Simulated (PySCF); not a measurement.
# C2H7BO2Si: core binding energies at several levels of theory, part 2 of 4

PySCF 2.14.0. Atoms count from 0.

## 5. Core holes by ΔSCF: PBE0, X2C

What the job is given:

```
{"job": {"kind": "xps", "xc": "PBE0"}, "charge": 0, "multiplicity": 1}
O      2.357448     0.820830    -0.082986
B      1.087764     0.374441    -0.108717
C      0.631963    -1.149685    -0.154463
O     -0.730091    -1.249954    -0.517843
C     -1.544045    -0.322702     0.179315
Si    -0.670135     1.378154    -0.022202
H      3.020075     0.119481    -0.117947
H      1.208114    -1.766679    -0.866390
H      0.810424    -1.599384     0.853230
H     -2.553101    -0.386456    -0.252865
H     -1.629127    -0.591601     1.254298
H     -0.892263     2.319426     1.119869
H     -1.085912     2.047215    -1.294933
```

Method: delta-SCF UKS PBE0, pcX-2 on the ionised atom, pcseg-1 elsewhere, spin-free X2C.

Standard output:

```text
ground state, core basis on atom 0 (O), 154 functions
  cycle   1  E = -545.38015831  |g| = 7.57e-01
  cycle   2  E = -545.22261992  |g| = 1.20e+00
  cycle   3  E = -545.48528851  |g| = 8.40e-02
  cycle   4  E = -545.48657325  |g| = 3.66e-02
  cycle   5  E = -545.48690562  |g| = 9.71e-03
  cycle   6  E = -545.48692400  |g| = 4.07e-03
  cycle   7  E = -545.48692687  |g| = 5.91e-04
  cycle   8  E = -545.48692686  |g| = 1.76e-04
  E(ground) = -545.48641251 Eh
hole in O 1s of atom 0
  cycle   1  E = -524.87409698  |g| = 2.23e+00
  cycle   2  E = -522.79607081  |g| = 2.54e+00
  cycle   3  E = -525.21087629  |g| = 1.01e+00
  cycle   4  E = -525.63933624  |g| = 3.31e-01
  cycle   5  E = -525.67732249  |g| = 1.32e-01
  cycle   6  E = -525.68308459  |g| = 4.48e-02
  cycle   7  E = -525.68405528  |g| = 8.04e-03
  cycle   8  E = -525.68408426  |g| = 2.25e-03
  cycle   9  E = -525.68408672  |g| = 7.91e-04
  cycle  10  E = -525.68408681  |g| = 3.46e-04
  E(ion) = -525.68361609 Eh   <S^2> = 0.7578   hole on atom = 1.000   binding energy = 538.862 eV
ground state, core basis on atom 1 (B), 154 functions
  cycle   1  E = -545.45467267  |g| = 6.65e-02
  cycle   2  E = -545.45398155  |g| = 7.90e-02
  cycle   3  E = -545.45508731  |g| = 1.47e-02
  cycle   4  E = -545.45512675  |g| = 2.34e-03
  cycle   5  E = -545.45512694  |g| = 2.93e-04
  E(ground) = -545.45502774 Eh
hole in B 1s of atom 1
  cycle   1  E = -537.83282208  |g| = 1.18e+00
  cycle   2  E = -536.04130199  |g| = 1.96e+00
  cycle   3  E = -538.01296404  |g| = 7.09e-01
  cycle   4  E = -538.21330596  |g| = 2.82e-01
  cycle   5  E = -538.24531404  |g| = 1.31e-01
  cycle   6  E = -538.25088726  |g| = 5.35e-02
  cycle   7  E = -538.25205810  |g| = 1.02e-02
  cycle   8  E = -538.25210093  |g| = 4.36e-03
  cycle   9  E = -538.25211633  |g| = 1.55e-03
  cycle  10  E = -538.25212114  |g| = 7.25e-04
  cycle  11  E = -538.25212214  |g| = 4.05e-04
  E(ion) = -538.25196183 Eh   <S^2> = 0.7707   hole on atom = 1.000   binding energy = 196.005 eV
ground state, core basis on atom 2 (C), 154 functions
  cycle   1  E = -545.45986253  |g| = 5.92e-02
  cycle   2  E = -545.45983814  |g| = 2.10e-02
  cycle   3  E = -545.45983789  |g| = 2.14e-02
  cycle   4  E = -545.45993224  |g| = 2.81e-03
  cycle   5  E = -545.45993302  |g| = 2.41e-04
  E(ground) = -545.45998142 Eh
hole in C 1s of atom 2
  cycle   1  E = -534.20708409  |g| = 1.52e+00
  cycle   2  E = -533.54867025  |g| = 1.83e+00
  cycle   3  E = -534.71956872  |g| = 3.32e-01
  cycle   4  E = -534.75154662  |g| = 1.85e-01
  cycle   5  E = -534.76410327  |g| = 4.29e-02
  cycle   6  E = -534.76479684  |g| = 1.13e-02
  cycle   7  E = -534.76485965  |g| = 3.42e-03
  cycle   8  E = -534.76486928  |g| = 1.72e-03
  cycle   9  E = -534.76487121  |g| = 1.05e-03
  cycle  10  E = -534.76487120  |g| = 1.82e-04
  E(ion) = -534.76493161 Eh   <S^2> = 0.7650   hole on atom = 1.000   binding energy = 291.027 eV
ground state, core basis on atom 3 (O), 154 functions
  cycle   1  E = -545.48765534  |g| = 9.10e-02
  cycle   2  E = -545.48750982  |g| = 3.97e-02
  cycle   3  E = -545.48747586  |g| = 4.26e-02
  cycle   4  E = -545.48778554  |g| = 2.53e-03
  cycle   5  E = -545.48778812  |g| = 4.34e-04
  E(ground) = -545.48774919 Eh
hole in O 1s of atom 3
  cycle   1  E = -524.91163830  |g| = 2.24e+00
  cycle   2  E = -524.49391423  |g| = 2.18e+00
  cycle   3  E = -525.69659766  |g| = 3.57e-01
  cycle   4  E = -525.72946502  |g| = 1.51e-01
  cycle   5  E = -525.73741366  |g| = 5.84e-02
  cycle   6  E = -525.73864384  |g| = 7.10e-03
  cycle   7  E = -525.73866872  |g| = 2.51e-03
  cycle   8  E = -525.73867289  |g| = 8.04e-04
  cycle   9  E = -525.73867348  |g| = 3.02e-04
  E(ion) = -525.73868301 Eh   <S^2> = 0.7590   hole on atom = 1.000   binding energy = 537.399 eV
ground state, core basis on atom 4 (C), 154 functions
  cycle   1  E = -545.46009314  |g| = 7.08e-02
  cycle   2  E = -545.45964446  |g| = 6.52e-02
  cycle   3  E = -545.46032154  |g| = 2.40e-02
  cycle   4  E = -545.46042617  |g| = 3.60e-03
  cycle   5  E = -545.46042884  |g| = 2.82e-04
  E(ground) = -545.46036529 Eh
hole in C 1s of atom 4
  cycle   1  E = -534.20834079  |g| = 1.52e+00
  cycle   2  E = -533.46788626  |g| = 1.87e+00
  cycle   3  E = -534.73538751  |g| = 3.01e-01
  cycle   4  E = -534.77183014  |g| = 8.65e-02
  cycle   5  E = -534.77463481  |g| = 3.80e-02
  cycle   6  E = -534.77520664  |g| = 9.69e-03
  cycle   7  E = -534.77524914  |g| = 3.44e-03
  cycle   8  E = -534.77525847  |g| = 1.27e-03
  cycle   9  E = -534.77526033  |g| = 7.08e-04
  cycle  10  E = -534.77526097  |g| = 3.35e-04
  E(ion) = -534.77515659 Eh   <S^2> = 0.7660   hole on atom = 1.000   binding energy = 290.759 eV
ground state, core basis on atom 5 (Si), 165 functions
  cycle   1  E = -545.52258123  |g| = 2.07e-01
  cycle   2  E = -545.52261207  |g| = 2.62e-02
  cycle   3  E = -545.52259139  |g| = 2.36e-02
  cycle   4  E = -545.52270793  |g| = 4.25e-03
  cycle   5  E = -545.52271285  |g| = 6.24e-04
  cycle   6  E = -545.52271253  |g| = 1.48e-04
  E(ground) = -545.52266592 Eh
hole in Si 1s of atom 5
  cycle   1  E = -476.69075156  |g| = 4.39e+00
  cycle   2  E = -477.08033792  |g| = 1.91e+00
  cycle   3  E = -477.58811459  |g| = 6.04e-01
  cycle   4  E = -477.73666611  |g| = 2.98e-01
  cycle   5  E = -477.77164702  |g| = 9.54e-02
  cycle   6  E = -477.77535704  |g| = 1.36e-02
  cycle   7  E = -477.77543316  |g| = 6.92e-03
  cycle   8  E = -477.77545500  |g| = 1.05e-03
  cycle   9  E = -477.77545566  |g| = 6.41e-04
  cycle  10  E = -477.77545599  |g| = 1.63e-04
  E(ion) = -477.77541317 Eh   <S^2> = 0.7521   hole on atom = 1.000   binding energy = 1843.497 eV
hole in Si 2p of atom 5
  cycle   1  E = -541.29976074  |g| = 1.22e+00
  cycle   2  E = -541.31804825  |g| = 9.53e-01
  cycle   3  E = -541.60651134  |g| = 2.32e-01
  cycle   4  E = -541.62858617  |g| = 1.05e-01
  cycle   5  E = -541.63243147  |g| = 2.92e-02
  cycle   6  E = -541.63282817  |g| = 6.59e-03
  cycle   7  E = -541.63284969  |g| = 1.03e-03
  cycle   8  E = -541.63285046  |g| = 5.36e-04
  cycle   9  E = -541.63285013  |g| = 3.03e-04
  E(ion) = -541.63279730 Eh   <S^2> = 0.7531   hole on atom = 1.002   binding energy = 105.849 eV
  2p3/2 = 105.657 eV   2p1/2 = 106.273 eV
```

It took 62 s on 1 thread of Arm Neoverse V1, shared host; peak memory 0.63 GiB.

The holes in one table. −ε is the ground-state orbital energy:

```csv
hole,stands for,environment,ΔSCF (eV; 2p as the shell's mean),−ε (eV),⟨S²⟩
O1s on O0,O0,"oxygen bonded to B, H",538.86,524.1,0.758
B1s on B1,B1,"boron bonded to C, O, Si, in a 5-membered ring",196.01,185.3,0.771
C1s on C2,C2,sp3 CH2 bonded to B and O,291.03,279.2,0.765
O1s on O3,O3,ether oxygen,537.40,523.1,0.759
C1s on C4,C4,sp3 CH2 bonded to O and Si,290.76,279.2,0.766
Si1s on Si5,Si5,"silicon bonded to C, B, 2 H, in a 5-membered ring",1843.50,1806.0,0.752
Si2p on Si5,Si5,"silicon bonded to C, B, 2 H, in a 5-membered ring",105.86,98.9,0.753
```

With the spin-orbit splitting: Si5 2p3/2 105.66, 2p1/2 106.27 eV. The table gives each 2p level as the mean over the whole 2p shell (two parts 2p3/2, one part 2p1/2), which differs a little from the single hole in the log.

## 6. X-ray photoelectron lines: PBE, X2C

Same as in step 5 but for these lines:

```diff
@@ -1,2 +1,2 @@
-{"job": {"kind": "xps", "xc": "PBE0"}, "charge": 0, "multiplicity": 1}
+{"job": {"kind": "xps", "xc": "PBE"}, "charge": 0, "multiplicity": 1}
 O      2.357448     0.820830    -0.082986
```

Method: delta-SCF UKS PBE, pcX-2 on the ionised atom, pcseg-1 elsewhere, spin-free X2C.

Standard output:

```text
ground state, core basis on atom 0 (O), 154 functions
  cycle   1  E = -545.29224926  |g| = 8.97e-01
  cycle   2  E = -544.62850564  |g| = 2.00e+00
  cycle   3  E = -545.43724970  |g| = 2.08e-01
  cycle   4  E = -545.44557524  |g| = 9.92e-02
  cycle   5  E = -545.44794365  |g| = 2.59e-02
  cycle   6  E = -545.44811401  |g| = 8.12e-03
  cycle   7  E = -545.44812800  |g| = 3.24e-03
  cycle   8  E = -545.44812785  |g| = 9.68e-04
  cycle   9  E = -545.44812802  |g| = 2.72e-04
  E(ground) = -545.44744457 Eh
hole in O 1s of atom 0
  cycle   1  E = -524.84272862  |g| = 2.24e+00
  cycle   2  E = -521.02814934  |g| = 3.24e+00
  cycle   3  E = -524.69350992  |g| = 1.40e+00
  cycle   4  E = -525.52240871  |g| = 5.72e-01
  cycle   5  E = -525.62872272  |g| = 2.44e-01
  cycle   6  E = -525.65051308  |g| = 1.02e-01
  cycle   7  E = -525.65586640  |g| = 1.89e-02
  cycle   8  E = -525.65603411  |g| = 7.10e-03
  cycle   9  E = -525.65606026  |g| = 1.88e-03
  cycle  10  E = -525.65606154  |g| = 5.51e-04
  cycle  11  E = -525.65606253  |g| = 1.09e-04
  E(ion) = -525.65545435 Eh   <S^2> = 0.7564   hole on atom = 1.000   binding energy = 538.567 eV
ground state, core basis on atom 1 (B), 154 functions
  cycle   1  E = -545.41600394  |g| = 7.61e-02
  cycle   2  E = -545.41392991  |g| = 1.16e-01
  cycle   3  E = -545.41637023  |g| = 2.81e-02
  cycle   4  E = -545.41651369  |g| = 6.38e-03
  cycle   5  E = -545.41652417  |g| = 1.09e-03
  cycle   6  E = -545.41652630  |g| = 3.69e-04
  E(ground) = -545.41637115 Eh
hole in B 1s of atom 1
  cycle   1  E = -537.80686693  |g| = 1.19e+00
  cycle   2  E = -535.28878835  |g| = 2.34e+00
  cycle   3  E = -537.91264286  |g| = 8.35e-01
  cycle   4  E = -538.14370829  |g| = 4.56e-01
  cycle   5  E = -538.21058322  |g| = 2.36e-01
  cycle   6  E = -538.22791899  |g| = 9.79e-02
  cycle   7  E = -538.23260751  |g| = 1.87e-02
  cycle   8  E = -538.23275404  |g| = 7.68e-03
  cycle   9  E = -538.23278392  |g| = 2.03e-03
  cycle  10  E = -538.23278556  |g| = 7.15e-04
  cycle  11  E = -538.23278588  |g| = 3.56e-04
  E(ion) = -538.23257074 Eh   <S^2> = 0.7732   hole on atom = 1.000   binding energy = 195.481 eV
ground state, core basis on atom 2 (C), 154 functions
  cycle   1  E = -545.42119450  |g| = 7.39e-02
  cycle   2  E = -545.42098970  |g| = 3.71e-02
  cycle   3  E = -545.42085837  |g| = 4.52e-02
  cycle   4  E = -545.42128656  |g| = 7.82e-03
  cycle   5  E = -545.42129907  |g| = 6.71e-04
  cycle   6  E = -545.42129938  |g| = 1.65e-04
  E(ground) = -545.42133172 Eh
hole in C 1s of atom 2
  cycle   1  E = -534.18149557  |g| = 1.53e+00
  cycle   2  E = -532.21821254  |g| = 2.52e+00
  cycle   3  E = -534.61502345  |g| = 5.32e-01
  cycle   4  E = -534.64334888  |g| = 5.04e-01
  cycle   5  E = -534.73458936  |g| = 1.28e-01
  cycle   6  E = -534.74050757  |g| = 5.47e-02
  cycle   7  E = -534.74178217  |g| = 1.07e-02
  cycle   8  E = -534.74181932  |g| = 5.29e-03
  cycle   9  E = -534.74183126  |g| = 1.30e-03
  cycle  10  E = -534.74183197  |g| = 3.63e-04
  E(ion) = -534.74189248 Eh   <S^2> = 0.7620   hole on atom = 1.000   binding energy = 290.602 eV
ground state, core basis on atom 3 (O), 154 functions
  cycle   1  E = -545.44835484  |g| = 1.14e-01
  cycle   2  E = -545.44773533  |g| = 6.65e-02
  cycle   3  E = -545.44720726  |g| = 8.64e-02
  cycle   4  E = -545.44852274  |g| = 5.20e-03
  cycle   5  E = -545.44852646  |g| = 1.18e-03
  cycle   6  E = -545.44852653  |g| = 4.79e-04
  E(ground) = -545.44844144 Eh
hole in O 1s of atom 3
  cycle   1  E = -524.87980537  |g| = 2.25e+00
  cycle   2  E = -523.30495250  |g| = 2.81e+00
  cycle   3  E = -525.48139189  |g| = 6.89e-01
  cycle   4  E = -525.54006187  |g| = 6.14e-01
  cycle   5  E = -525.68986760  |g| = 2.12e-01
  cycle   6  E = -525.70644264  |g| = 7.00e-02
  cycle   7  E = -525.70851478  |g| = 1.15e-02
  cycle   8  E = -525.70856813  |g| = 3.60e-03
  cycle   9  E = -525.70857557  |g| = 7.36e-04
  cycle  10  E = -525.70857597  |g| = 1.99e-04
  E(ion) = -525.70856417 Eh   <S^2> = 0.7572   hole on atom = 1.000   binding energy = 537.149 eV
ground state, core basis on atom 4 (C), 154 functions
  cycle   1  E = -545.42133329  |g| = 8.13e-02
  cycle   2  E = -545.42034795  |g| = 8.21e-02
  cycle   3  E = -545.42121944  |g| = 4.70e-02
  cycle   4  E = -545.42161551  |g| = 9.24e-03
  cycle   5  E = -545.42163667  |g| = 6.66e-04
  cycle   6  E = -545.42163686  |g| = 3.48e-04
  E(ground) = -545.42153663 Eh
hole in C 1s of atom 4
  cycle   1  E = -534.18275925  |g| = 1.53e+00
  cycle   2  E = -531.77408414  |g| = 2.63e+00
  cycle   3  E = -534.50759310  |g| = 7.36e-01
  cycle   4  E = -534.63019209  |g| = 5.73e-01
  cycle   5  E = -534.74330420  |g| = 1.34e-01
  cycle   6  E = -534.74965889  |g| = 5.84e-02
  cycle   7  E = -534.75125461  |g| = 1.94e-02
  cycle   8  E = -534.75137801  |g| = 7.16e-03
  cycle   9  E = -534.75140068  |g| = 1.12e-03
  cycle  10  E = -534.75140212  |g| = 4.48e-04
  E(ion) = -534.75124187 Eh   <S^2> = 0.7628   hole on atom = 1.000   binding energy = 290.354 eV
ground state, core basis on atom 5 (Si), 165 functions
  cycle   1  E = -545.48473105  |g| = 2.66e-01
  cycle   2  E = -545.48471264  |g| = 4.08e-02
  cycle   3  E = -545.48452581  |g| = 4.27e-02
  cycle   4  E = -545.48488471  |g| = 1.19e-02
  cycle   5  E = -545.48491889  |g| = 1.93e-03
  cycle   6  E = -545.48491947  |g| = 6.13e-04
  cycle   7  E = -545.48491944  |g| = 1.24e-04
  E(ground) = -545.48484147 Eh
hole in Si 1s of atom 5
  cycle   1  E = -476.68619687  |g| = 4.42e+00
  cycle   2  E = -476.19366843  |g| = 2.51e+00
  cycle   3  E = -476.85420797  |g| = 1.29e+00
  cycle   4  E = -477.62602415  |g| = 6.16e-01
  cycle   5  E = -477.73660135  |g| = 3.12e-01
  cycle   6  E = -477.77878967  |g| = 5.67e-02
  cycle   7  E = -477.77993912  |g| = 3.24e-02
  cycle   8  E = -477.78043047  |g| = 6.22e-03
  cycle   9  E = -477.78044313  |g| = 2.82e-03
  cycle  10  E = -477.78044624  |g| = 6.53e-04
  cycle  11  E = -477.78044625  |g| = 2.23e-04
  E(ion) = -477.78037958 Eh   <S^2> = 0.7515   hole on atom = 1.000   binding energy = 1842.332 eV
hole in Si 2p of atom 5
  cycle   1  E = -541.27152642  |g| = 1.23e+00
  cycle   2  E = -540.74013501  |g| = 1.44e+00
  cycle   3  E = -541.45002446  |g| = 5.72e-01
  cycle   4  E = -541.59345384  |g| = 1.94e-01
  cycle   5  E = -541.60380663  |g| = 9.01e-02
  cycle   6  E = -541.60791833  |g| = 2.63e-02
  cycle   7  E = -541.60825611  |g| = 3.43e-03
  cycle   8  E = -541.60826070  |g| = 2.47e-03
  cycle   9  E = -541.60826252  |g| = 6.75e-04
  cycle  10  E = -541.60826402  |g| = 1.99e-04
  E(ion) = -541.60818266 Eh   <S^2> = 0.7519   hole on atom = 1.002   binding energy = 105.489 eV
  2p3/2 = 105.299 eV   2p1/2 = 105.923 eV
```

Run time: 33 s. Hardware: 1 thread of Arm Neoverse V1, shared host; peak memory 0.56 GiB.

Binding energies by hole, beside the orbital energy of the ground state; the difference holds orbital relaxation and, for a density functional, its self-interaction error:

```csv
hole,stands for,environment,ΔSCF (eV; 2p as the shell's mean),−ε (eV),⟨S²⟩
O1s on O0,O0,"oxygen bonded to B, H",538.57,511.7,0.756
B1s on B1,B1,"boron bonded to C, O, Si, in a 5-membered ring",195.48,177.7,0.773
C1s on C2,C2,sp3 CH2 bonded to B and O,290.60,270.0,0.762
O1s on O3,O3,ether oxygen,537.15,510.7,0.757
C1s on C4,C4,sp3 CH2 bonded to O and Si,290.35,270.0,0.763
Si1s on Si5,Si5,"silicon bonded to C, B, 2 H, in a 5-membered ring",1842.33,1782.8,0.752
Si2p on Si5,Si5,"silicon bonded to C, B, 2 H, in a 5-membered ring",105.51,93.4,0.752
```

With the spin-orbit splitting: Si5 2p3/2 105.30, 2p1/2 105.92 eV. The table gives each 2p level as the mean over the whole 2p shell (two parts 2p3/2, one part 2p1/2), which differs a little from the single hole in the log.

## 7. X-ray photoelectron lines: HF, X2C

Same as in step 6 but for these lines:

```diff
@@ -1,2 +1,2 @@
-{"job": {"kind": "xps", "xc": "PBE"}, "charge": 0, "multiplicity": 1}
+{"job": {"kind": "xps", "xc": "HF"}, "charge": 0, "multiplicity": 1}
 O      2.357448     0.820830    -0.082986
```

With the program's defaults for keys left out, this is: delta-SCF UKS HF, pcX-2 on the ionised atom, pcseg-1 elsewhere, spin-free X2C.

Standard output:

```text
ground state, core basis on atom 0 (O), 154 functions
  cycle   1  E = -543.68533078  |g| = 6.80e-01
  cycle   2  E = -543.77837108  |g| = 3.94e-01
  cycle   3  E = -543.80710791  |g| = 7.36e-02
  cycle   4  E = -543.80908517  |g| = 1.45e-02
  cycle   5  E = -543.80918386  |g| = 4.40e-03
  cycle   6  E = -543.80919419  |g| = 1.20e-03
  cycle   7  E = -543.80919522  |g| = 3.52e-04
  E(ground) = -543.80919522 Eh
hole in O 1s of atom 0
  cycle   1  E = -523.20201872  |g| = 2.20e+00
  cycle   2  E = -523.74294034  |g| = 1.12e+00
  cycle   3  E = -524.00087875  |g| = 9.84e-02
  cycle   4  E = -524.00374260  |g| = 2.12e-02
  cycle   5  E = -524.00409509  |g| = 1.17e-02
  cycle   6  E = -524.00422734  |g| = 4.75e-03
  cycle   7  E = -524.00425079  |g| = 1.83e-03
  cycle   8  E = -524.00425424  |g| = 7.21e-04
  cycle   9  E = -524.00425485  |g| = 2.19e-04
  E(ion) = -524.00425485 Eh   <S^2> = 0.7678   hole on atom = 1.000   binding energy = 538.920 eV
ground state, core basis on atom 1 (B), 154 functions
  cycle   1  E = -543.77659089  |g| = 4.17e-02
  cycle   2  E = -543.77679463  |g| = 2.22e-02
  cycle   3  E = -543.77687875  |g| = 3.63e-03
  cycle   4  E = -543.77688177  |g| = 4.34e-04
  E(ground) = -543.77688177 Eh
hole in B 1s of atom 1
  cycle   1  E = -536.15026424  |g| = 1.16e+00
  cycle   2  E = -536.43630670  |g| = 5.21e-01
  cycle   3  E = -536.54698097  |g| = 1.44e-01
  cycle   4  E = -536.55555122  |g| = 4.24e-02
  cycle   5  E = -536.55657093  |g| = 1.42e-02
  cycle   6  E = -536.55694649  |g| = 7.55e-03
  cycle   7  E = -536.55709757  |g| = 4.47e-03
  cycle   8  E = -536.55716118  |g| = 2.80e-03
  cycle   9  E = -536.55719212  |g| = 1.70e-03
  cycle  10  E = -536.55720344  |g| = 1.11e-03
  cycle  11  E = -536.55720921  |g| = 4.85e-04
  E(ion) = -536.55720921 Eh   <S^2> = 0.7859   hole on atom = 1.000   binding energy = 196.457 eV
ground state, core basis on atom 2 (C), 154 functions
  cycle   1  E = -543.78146581  |g| = 2.92e-02
  cycle   2  E = -543.78157276  |g| = 5.81e-03
  cycle   3  E = -543.78158000  |g| = 2.85e-03
  cycle   4  E = -543.78158185  |g| = 5.46e-04
  cycle   5  E = -543.78158197  |g| = 2.04e-04
  E(ground) = -543.78158197 Eh
hole in C 1s of atom 2
  cycle   1  E = -532.51677100  |g| = 1.49e+00
  cycle   2  E = -532.85154313  |g| = 8.13e-01
  cycle   3  E = -533.06446434  |g| = 1.32e-01
  cycle   4  E = -533.07121603  |g| = 3.97e-02
  cycle   5  E = -533.07210381  |g| = 1.84e-02
  cycle   6  E = -533.07266212  |g| = 1.12e-02
  cycle   7  E = -533.07301336  |g| = 4.93e-03
  cycle   8  E = -533.07308114  |g| = 2.08e-03
  cycle   9  E = -533.07309070  |g| = 1.00e-03
  cycle  10  E = -533.07309285  |g| = 5.14e-04
  cycle  11  E = -533.07309340  |g| = 2.48e-04
  E(ion) = -533.07309340 Eh   <S^2> = 0.7956   hole on atom = 1.000   binding energy = 291.393 eV
ground state, core basis on atom 3 (O), 154 functions
  cycle   1  E = -543.81203580  |g| = 3.71e-02
  cycle   2  E = -543.81215818  |g| = 8.67e-03
  cycle   3  E = -543.81216907  |g| = 4.79e-03
  cycle   4  E = -543.81217300  |g| = 4.85e-04
  E(ground) = -543.81217300 Eh
hole in O 1s of atom 3
  cycle   1  E = -523.24424597  |g| = 2.20e+00
  cycle   2  E = -523.74679836  |g| = 1.21e+00
  cycle   3  E = -524.06542121  |g| = 1.15e-01
  cycle   4  E = -524.06938785  |g| = 2.32e-02
  cycle   5  E = -524.06980256  |g| = 1.28e-02
  cycle   6  E = -524.06997541  |g| = 5.66e-03
  cycle   7  E = -524.07001962  |g| = 2.10e-03
  cycle   8  E = -524.07002417  |g| = 8.30e-04
  cycle   9  E = -524.07002505  |g| = 2.50e-04
  E(ion) = -524.07002505 Eh   <S^2> = 0.7713   hole on atom = 1.000   binding energy = 537.211 eV
ground state, core basis on atom 4 (C), 154 functions
  cycle   1  E = -543.78215200  |g| = 4.15e-02
  cycle   2  E = -543.78234104  |g| = 2.25e-02
  cycle   3  E = -543.78242849  |g| = 3.72e-03
  cycle   4  E = -543.78243168  |g| = 4.94e-04
  E(ground) = -543.78243168 Eh
hole in C 1s of atom 4
  cycle   1  E = -532.51957032  |g| = 1.49e+00
  cycle   2  E = -532.84803560  |g| = 8.39e-01
  cycle   3  E = -533.07714947  |g| = 1.28e-01
  cycle   4  E = -533.08375780  |g| = 3.77e-02
  cycle   5  E = -533.08461021  |g| = 1.86e-02
  cycle   6  E = -533.08518336  |g| = 1.14e-02
  cycle   7  E = -533.08555432  |g| = 5.04e-03
  cycle   8  E = -533.08562647  |g| = 2.09e-03
  cycle   9  E = -533.08563632  |g| = 1.04e-03
  cycle  10  E = -533.08563873  |g| = 5.50e-04
  cycle  11  E = -533.08563940  |g| = 2.60e-04
  E(ion) = -533.08563940 Eh   <S^2> = 0.7985   hole on atom = 1.000   binding energy = 291.075 eV
ground state, core basis on atom 5 (Si), 165 functions
  cycle   1  E = -543.84550380  |g| = 7.24e-02
  cycle   2  E = -543.84568655  |g| = 7.74e-03
  cycle   3  E = -543.84569820  |g| = 2.99e-03
  cycle   4  E = -543.84570066  |g| = 7.52e-04
  cycle   5  E = -543.84570092  |g| = 2.32e-04
  E(ground) = -543.84570092 Eh
hole in Si 1s of atom 5
  cycle   1  E = -474.92823493  |g| = 4.32e+00
  cycle   2  E = -475.88118568  |g| = 1.01e+00
  cycle   3  E = -475.98312375  |g| = 8.84e-02
  cycle   4  E = -475.98527496  |g| = 2.59e-02
  cycle   5  E = -475.98556093  |g| = 8.06e-03
  cycle   6  E = -475.98561241  |g| = 3.23e-03
  cycle   7  E = -475.98563288  |g| = 1.87e-03
  cycle   8  E = -475.98564412  |g| = 9.58e-04
  cycle   9  E = -475.98564729  |g| = 4.08e-04
  E(ion) = -475.98564729 Eh   <S^2> = 0.7554   hole on atom = 1.000   binding energy = 1846.566 eV
hole in Si 2p of atom 5
  cycle   1  E = -539.63733797  |g| = 1.21e+00
  cycle   2  E = -539.93059808  |g| = 4.02e-01
  cycle   3  E = -539.96062324  |g| = 3.57e-02
  cycle   4  E = -539.96126106  |g| = 1.87e-02
  cycle   5  E = -539.96147111  |g| = 7.30e-03
  cycle   6  E = -539.96155595  |g| = 3.82e-03
  cycle   7  E = -539.96159496  |g| = 1.82e-03
  cycle   8  E = -539.96160574  |g| = 6.91e-04
  cycle   9  E = -539.96160693  |g| = 2.88e-04
  E(ion) = -539.96160693 Eh   <S^2> = 0.7618   hole on atom = 1.002   binding energy = 105.692 eV
  2p3/2 = 105.490 eV   2p1/2 = 106.084 eV
```

Wall time 37 s (1 thread of Arm Neoverse V1, shared host); peak memory 0.65 GiB.

The holes in one table. −ε is the ground-state orbital energy:

```csv
hole,stands for,environment,ΔSCF (eV; 2p as the shell's mean),−ε (eV),⟨S²⟩
O1s on O0,O0,"oxygen bonded to B, H",538.92,560.7,0.768
B1s on B1,B1,"boron bonded to C, O, Si, in a 5-membered ring",196.46,207.5,0.786
C1s on C2,C2,sp3 CH2 bonded to B and O,291.39,306.5,0.796
O1s on O3,O3,ether oxygen,537.21,559.7,0.771
C1s on C4,C4,sp3 CH2 bonded to O and Si,291.07,306.5,0.799
Si1s on Si5,Si5,"silicon bonded to C, B, 2 H, in a 5-membered ring",1846.57,1875.3,0.755
Si2p on Si5,Si5,"silicon bonded to C, B, 2 H, in a 5-membered ring",105.69,114.5,0.762
```

With the spin-orbit splitting: Si5 2p3/2 105.49, 2p1/2 106.08 eV. The table gives each 2p level as the mean over the whole 2p shell (two parts 2p3/2, one part 2p1/2), which differs a little from the single hole in the log.

[end of part 2 of 4]
